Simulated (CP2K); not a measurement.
# A workflow on C2H3AlO (SMILES C1=[CH][AlH][O]1)

Wanted: a geometry optimisation (MNDO), then a short trajectory (MNDO) of C2H3AlO. 

Program for the calculation: CP2K 2026.2.

3 further runs of the same task are left out: 3 set aside as unsound or not needed.

**1. The system as given**

C2H3AlO has 7 atoms, charge 0, and is taken as a singlet. SMILES: `C1=[CH][AlH][O]1`. Geometry: a GFN2-xTB relaxation, a rough one for these elements and not checked as a minimum. The run starts from this shape.

Bond lengths: C1–C2 1.351 Å, C2–Al3 1.968 Å, C1–O4 1.384 Å, Al3–O4 1.738 Å, C1–H5 1.081 Å, C2–H6 1.078 Å, Al3–H7 1.523 Å. Angles: C1–C2–Al3 79.1°, C2–C1–O4 116.4°, C2–Al3–O4 77.4°, C1–O4–Al3 87.1°, C1–C2–H6 123.1°, Al3–C2–H6 157.8°, C2–C1–H5 130.2°, O4–C1–H5 113.4°, C2–Al3–H7 148.8°, O4–Al3–H7 133.8°.

**2. A structure relaxation at MNDO (run 1)**

File molecule.xyz:

```xyz
7

C     -0.737550     0.431130    -0.384470
C     -0.028900     0.652060     0.744290
Al     0.911350    -0.915920     0.015220
O     -0.331310    -0.636070    -1.166890
H     -1.588710     0.960920    -0.790040
H     -0.250950     1.452290     1.432240
H      2.026070    -1.944410     0.149660
```

File calc.inp:

```
&FORCE_EVAL
  METHOD QS
  &DFT
    CHARGE 0
    MULTIPLICITY 1
    ! Quickstep
    &QS
      METHOD MNDO
      EPS_DEFAULT 1.0E-10
      &SE
        &COULOMB
          CUTOFF [angstrom] 50
          RC_RANGE [angstrom] 0
        &END COULOMB
        &EXCHANGE
          CUTOFF [angstrom] 50
          RC_RANGE [angstrom] 0
        &END EXCHANGE
      &END SE
    &END QS
    &POISSON
      PERIODIC NONE
      POISSON_SOLVER ANALYTIC
    &END POISSON
    &SCF
      SCF_GUESS ATOMIC
      EPS_SCF 1.0E-07
      MAX_SCF 150
      ADDED_MOS 4
      &DIAGONALIZATION
        ALGORITHM STANDARD
      &END DIAGONALIZATION
      &MIXING
        METHOD DIRECT_P_MIXING
        ALPHA 0.4
      &END MIXING
    &END SCF
    &PRINT
      &MOMENTS
        PERIODIC F
        REFERENCE COM
        MAX_MOMENT 1
      &END MOMENTS
      &MULLIKEN OFF
      &END MULLIKEN
      &HIRSHFELD OFF
      &END HIRSHFELD
    &END PRINT
  &END DFT
  ! atoms, cell and kinds
  &SUBSYS
    &CELL
      ABC [angstrom] 13.6 13.4 12.6
      PERIODIC NONE
    &END CELL
    &TOPOLOGY
      COORD_FILE_NAME molecule.xyz
      COORD_FILE_FORMAT XYZ
      &CENTER_COORDINATES
      &END CENTER_COORDINATES
    &END TOPOLOGY
  &END SUBSYS
&END FORCE_EVAL

! ionic moves
&MOTION
  &GEO_OPT
    OPTIMIZER BFGS
    MAX_ITER 100
    MAX_FORCE 4.5E-04
    RMS_FORCE 3.0E-04
  &END GEO_OPT
  ! extra output
  &PRINT
    &TRAJECTORY
      &EACH
        GEO_OPT 1
      &END EACH
    &END TRAJECTORY
    &FORCES ON
      &EACH
        GEO_OPT 1
      &END EACH
    &END FORCES
    &RESTART OFF
    &END RESTART
    &RESTART_HISTORY OFF
    &END RESTART_HISTORY
  &END PRINT
&END MOTION

&GLOBAL
  PROJECT calc
  RUN_TYPE GEO_OPT
  PRINT_LEVEL LOW
&END GLOBAL
```

Started as:

```bash
$ OMP_NUM_THREADS=1 cp2k.psmp calc.inp > calc.out
```

Output:

```text
CP2K| version string:                                       CP2K version 2026.2
 CP2K| Input file name                                                  calc.inp

 GLOBAL| Basis set file name                                           BASIS_SET
 GLOBAL| Potential file name                                           POTENTIAL
 GLOBAL| Coordinate file name                                       molecule.xyz
 GLOBAL| Method name                                                        CP2K
 GLOBAL| Project name                                                       calc
 GLOBAL| Run type                                                        GEO_OPT
 GLOBAL| FFT library                                                       FFTW3
 GLOBAL| Diagonalization library                                       ScaLAPACK
 GLOBAL| Global print level                                                  LOW
 GLOBAL| Total number of message passing processes                             1
 GLOBAL| Number of threads for this process                                    1
 GLOBAL| CPU model name                                                  UNKNOWN

 GENERATE|  Preliminary Number of Bonds generated:                             0
 GENERATE|  Achieved consistency in connectivity generation.

                                   2008 - 2015

 SEMIEMPIRICAL|                             Coulomb Integral cutoff/taper values
 SEMIEMPIRICAL| Cutoff [a.u.]                                             94.486
 SEMIEMPIRICAL| Taper  [a.u.]                                             94.486
 SEMIEMPIRICAL| Range  [a.u.]                                              0.000

 SEMIEMPIRICAL|                            Exchange Integral cutoff/taper values
 SEMIEMPIRICAL| Cutoff [a.u.]                                             94.486
 SEMIEMPIRICAL| Taper  [a.u.]                                             94.486
 SEMIEMPIRICAL| Range  [a.u.]                                              0.000

 TOTAL NUMBERS AND MAXIMUM NUMBERS

  Total number of            - Atomic kinds:                                   4
                             - Atoms:                                          7
                             - Shell sets:                                    11
                             - Shells:                                        11
                             - Primitive Cartesian functions:                 66
                             - Cartesian basis functions:                     19
                             - Spherical basis functions:                     19

  Maximum angular momentum of the orbital basis functions:                     1

 SCF PARAMETERS         Density guess:                                    ATOMIC
                        --------------------------------------------------------
                        max_scf:                                             150
                        max_scf_history:                                       0
                        max_diis:                                              4
                        --------------------------------------------------------
                        eps_scf:                                        1.00E-07
                        eps_scf_history:                                0.00E+00
                        eps_diis:                                       1.00E-01
                        eps_eigval:                                     1.00E-05
                        --------------------------------------------------------
                        level_shift [a.u.]:                             0.000000
                        added MOs                                         4    0
                        --------------------------------------------------------
                        Mixing method:                           DIRECT_P_MIXING
                        --------------------------------------------------------
                        No outer SCF

 BFGS| Use rational function optimization for step estimation:                NO
 BFGS| Use model Hessian for initial guess:                                  YES
 BFGS| Restart Hessian:                                                       NO
 BFGS| Trust radius:                                                       0.472

 *******************************************************************************
 ***                     STARTING GEOMETRY OPTIMIZATION                      ***
 ***                                   BFGS                                  ***
 *******************************************************************************

 Extrapolation method: initial_guess

 Number of electrons:                                                         20
 Number of occupied orbitals:                                                 10
 Number of molecular orbitals:                                                14

 Number of orbital functions:                                                 19
 Number of independent orbital functions:                                     19

 SCF WAVEFUNCTION OPTIMIZATION

[... 23 lines left out ...]
  *** SCF run converged in    20 steps ***
[... 11 lines left out ...]
 SE_DIPOLE| Dipole type                                             non-periodic
[... 2 lines left out ...]
 SE_DIPOLE| Derivative [a.u.]       0.00000000       0.00000000       0.00000000
[... 43 lines left out ...]
  *** SCF run converged in    14 steps ***
[... 11 lines left out ...]
 SE_DIPOLE| Dipole type                                             non-periodic
[... 2 lines left out ...]
 SE_DIPOLE| Derivative [a.u.]       0.00000000       0.00000000       0.00000000
[... 17 lines left out ...]
 OPT| Maximum step size is converged                                          NO
[... 6 lines left out ...]
 OPT| Convergence limit for maximum gradient                        0.0004500000
[... 4 lines left out ...]
 OPT| RMS gradient is converged                                               NO
[... 42 lines left out ...]
  Total energy [eV]:                                         -667.23897653864867
[... 5 lines left out ...]
 SE_DIPOLE| Moment [a.u.]          -0.29757948      -0.00235778      -0.36789778
[... 8 lines left out ...]
 OPT| Total energy [hartree]                                      -24.5205822701
[... 13 lines left out ...]
 OPT| Convergence limit for RMS step size                           0.0015000000
[... 4 lines left out ...]
 OPT| Maximum gradient is converged                                           NO
[... 22 lines left out ...]
  Step     Update method      Time    Convergence         Total energy    Change
[... 29 lines left out ...]
  Heat of formation [kcal/mol]:                               -12.73541758888898
[... 3 lines left out ...]
 SE_DIPOLE| Moment [Debye]         -0.73878018      -0.02175084      -0.92777108
[... 17 lines left out ...]
 OPT| Convergence limit for maximum step size                       0.0030000000
[... 4 lines left out ...]
 OPT| RMS step size is converged                                              NO
[... 6 lines left out ...]
 OPT| Convergence limit for RMS gradient                            0.0003000000
[... 35 lines left out ...]
  *** SCF run converged in    13 steps ***
[... 11 lines left out ...]
 SE_DIPOLE| Dipole type                                             non-periodic
[... 2 lines left out ...]
 SE_DIPOLE| Derivative [a.u.]       0.00000000       0.00000000       0.00000000
[... 17 lines left out ...]
 OPT| Maximum step size is converged                                          NO
[... 6 lines left out ...]
 OPT| Convergence limit for maximum gradient                        0.0004500000
[... 4 lines left out ...]
 OPT| RMS gradient is converged                                               NO
[... 43 lines left out ...]
  Total energy [eV]:                                         -667.26216214973920
[... 5 lines left out ...]
 SE_DIPOLE| Moment [a.u.]          -0.29329697       0.01582026      -0.33690383
[... 8 lines left out ...]
 OPT| Total energy [hartree]                                      -24.5214343257
[... 13 lines left out ...]
 OPT| Convergence limit for RMS step size                           0.0015000000
[... 4 lines left out ...]
 OPT| Maximum gradient is converged                                           NO
[... 22 lines left out ...]
  Step     Update method      Time    Convergence         Total energy    Change
[... 26 lines left out ...]
  Heat of formation [kcal/mol]:                               -12.93670710893995
[... 3 lines left out ...]
 SE_DIPOLE| Moment [Debye]         -0.74569705       0.05403445      -0.85594601
[... 17 lines left out ...]
 OPT| Convergence limit for maximum step size                       0.0030000000
[... 4 lines left out ...]
 OPT| RMS step size is converged                                              NO
[... 6 lines left out ...]
 OPT| Convergence limit for RMS gradient                            0.0003000000
[... 36 lines left out ...]
  *** SCF run converged in    14 steps ***
[... 11 lines left out ...]
 SE_DIPOLE| Dipole type                                             non-periodic
[... 2 lines left out ...]
 SE_DIPOLE| Derivative [a.u.]       0.00000000       0.00000000       0.00000000
[... 17 lines left out ...]
 OPT| Maximum step size is converged                                          NO
[... 6 lines left out ...]
 OPT| Convergence limit for maximum gradient                        0.0004500000
[... 4 lines left out ...]
 OPT| RMS gradient is converged                                              YES
[... 41 lines left out ...]
  Total energy [eV]:                                         -667.26244610743424
[... 1 line left out ...]
  Atomic reference energy [eV]:                               666.70140436554266
  Heat of formation [kcal/mol]:                               -12.93793094965208

 SE_DIPOLE| Dipole type                                             non-periodic
 SE_DIPOLE| Moment [a.u.]          -0.29497576       0.02134714      -0.33520801
 SE_DIPOLE| Moment [Debye]         -0.74975353       0.05425902      -0.85201370
 SE_DIPOLE| Derivative [a.u.]       0.00000000       0.00000000       0.00000000

 ENERGY| Total FORCE_EVAL ( QS ) energy [hartree]            -24.521444760945773

 OPT| **************************************************************************
 OPT| Step number                                                              8
 OPT| Optimization method                                                   BFGS
 OPT| Total energy [hartree]                                      -24.5214447609
 OPT| Effective energy change [hartree]                            -0.0000006427
 OPT| Predicted energy change [hartree]                            -0.0000006184
 OPT| Scaling factor                                                0.0000000000
 OPT| Step size                                                     0.0011543599
 OPT| Trust radius                                                  0.4724315332
 OPT| Decrease in energy                                                     YES
 OPT| Used time [s]                                                        0.015
 OPT|
 OPT| Maximum step size                                             0.0011543599
 OPT| Convergence limit for maximum step size                       0.0030000000
 OPT| Maximum step size is converged                                         YES
 OPT|
 OPT| RMS step size                                                 0.0005434350
 OPT| Convergence limit for RMS step size                           0.0015000000
 OPT| RMS step size is converged                                             YES
 OPT|
 OPT| Maximum gradient                                              0.0001444256
 OPT| Convergence limit for maximum gradient                        0.0004500000
 OPT| Maximum gradient is converged                                          YES
 OPT|
 OPT| RMS gradient                                                  0.0000497919
 OPT| Convergence limit for RMS gradient                            0.0003000000
 OPT| RMS gradient is converged                                              YES
 OPT| **************************************************************************
 OPT| Estimated peak process memory after this step [MiB]                    139

 *******************************************************************************
 ***                    GEOMETRY OPTIMIZATION COMPLETED                      ***
 *******************************************************************************

 write_final_structure: Optimization converged, writing XYZ file gladly:
  calc-FINAL-1_8.xyz

 write_final_structure: Optimization converged, writing CIF file gladly:
  calc-FINAL-1_8.cif

 write_final_structure: Done!

                    Reevaluating energy at the minimum

 Extrapolation method: ASPC

 Number of electrons:                                                         20
 Number of occupied orbitals:                                                 10
 Number of molecular orbitals:                                                14

 Number of orbital functions:                                                 19
 Number of independent orbital functions:                                     19

 SCF WAVEFUNCTION OPTIMIZATION

  Step     Update method      Time    Convergence         Total energy    Change
  ------------------------------------------------------------------------------
     1 P_Mix/Diag. 0.40E+00    0.0     0.00172488       -24.5214191553 -2.45E+01
     2 P_Mix/Diag. 0.40E+00    0.0     0.00138798       -24.5214254505 -6.30E-06
     3 DIIS/Diag.  0.16E-03    0.0     0.00220726       -24.5214306445 -5.19E-06
     4 DIIS/Diag.  0.81E-04    0.0     0.00015983       -24.5214446735 -1.40E-05
     5 DIIS/Diag.  0.12E-03    0.0     0.00010569       -24.5214445575  1.16E-07
     6 DIIS/Diag.  0.94E-04    0.0     0.00037677       -24.5214446384 -8.09E-08
     7 DIIS/Diag.  0.11E-05    0.0     0.00000434       -24.5214447609 -1.23E-07
     8 DIIS/Diag.  0.52E-06    0.0     0.00000341       -24.5214447609 -2.82E-11
     9 DIIS/Diag.  0.81E-07    0.0     0.00000028       -24.5214447609 -8.21E-12
    10 DIIS/Diag.  0.52E-07    0.0     0.00000007       -24.5214447609 -1.39E-13

  *** SCF run converged in    10 steps ***

  Core-core repulsion energy [eV]:                           1062.24495301191359
  Core Hamiltonian energy [eV]:                             -1073.81469822740132
  Two-electron integral energy [eV]:                        -1311.38540178390258
  Electronic energy [eV]:                                   -1729.50739911935261

  Total energy [eV]:                                         -667.26244610743913

  Atomic reference energy [eV]:                               666.70140436554266
  Heat of formation [kcal/mol]:                               -12.93793094976578

 SE_DIPOLE| Dipole type                                             non-periodic
 SE_DIPOLE| Moment [a.u.]          -0.29497648       0.02134710      -0.33520860
 SE_DIPOLE| Moment [Debye]         -0.74975536       0.05425891      -0.85201520
 SE_DIPOLE| Derivative [a.u.]       0.00000000       0.00000000       0.00000000

 ENERGY| Total FORCE_EVAL ( QS ) energy [hartree]            -24.521444760945862

 MEMORY| Estimated peak process memory [MiB]                                 139

 -------------------------------------------------------------------------------
 -                                                                             -
 -                                T I M I N G                                  -
 -                                                                             -
 -------------------------------------------------------------------------------
 SUBROUTINE                       CALLS  ASD         SELF TIME        TOTAL TIME
                                MAXIMUM       AVERAGE  MAXIMUM  AVERAGE  MAXIMUM
 CP2K                                 1  1.0    0.002    0.002    0.167    0.167
 cp_geo_opt                           1  2.0    0.000    0.000    0.161    0.161
 geoopt_bfgs                          1  3.0    0.001    0.001    0.161    0.161
 cp_eval_at                          10  4.0    0.001    0.001    0.156    0.156
 qs_energies                         10  5.9    0.000    0.000    0.146    0.146
 qs_forces                            9  5.0    0.000    0.000    0.144    0.144
 scf_env_do_scf                      10  6.9    0.000    0.000    0.132    0.132
 scf_env_do_scf_inner_loop          144  7.9    0.004    0.004    0.132    0.132
 qs_scf_new_mos                     144  8.9    0.001    0.001    0.093    0.093
 calculate_dm_sparse                153  9.9    0.000    0.000    0.063    0.063
 cp_dbcsr_plus_fm_fm_t              153 10.9    0.001    0.001    0.063    0.063
 dbcsr_multiply_generic             153 11.9    0.003    0.003    0.047    0.047
 rebuild_ks_matrix                  153  9.8    0.000    0.000    0.030    0.030
 build_se_fock_matrix               153 10.8    0.001    0.001    0.030    0.030
 qs_ks_update_qs_env                144  8.9    0.000    0.000    0.028    0.028
 -------------------------------------------------------------------------------

 -------------------------------------------------------------------------------
```

Wall time 0.36 s (1 thread of Arm Neoverse V2, shared host).

The path in brief:

```tsv
step	energy from the first frame kept (eV)	largest force (eV/Å)
1	0.0000	1.0379
2	-0.1134	0.6815
3	-0.1281	0.2442
4	-0.1335	0.1083
5	-0.1366	0.0582
6	-0.1368	0.0276
7	-0.1368	0.0167
8	-0.1369	0.0096
9	-0.1369	0.0096
```

After the run. Bond lengths: C1–C2 1.376 Å, C2–Al3 1.793 Å, C1–O4 1.370 Å, Al3–O4 1.771 Å, C1–H5 1.089 Å, C2–H6 1.076 Å, Al3–H7 1.389 Å. Angles: C1–C2–Al3 86.2°, C2–C1–O4 108.9°, C2–Al3–O4 77.6°, C1–O4–Al3 87.3°, C1–C2–H6 127.3°, Al3–C2–H6 146.5°, C2–C1–H5 132.4°, O4–C1–H5 118.7°, C2–Al3–H7 150.5°, O4–Al3–H7 131.8°.

(Continued in part 2 of 2.)
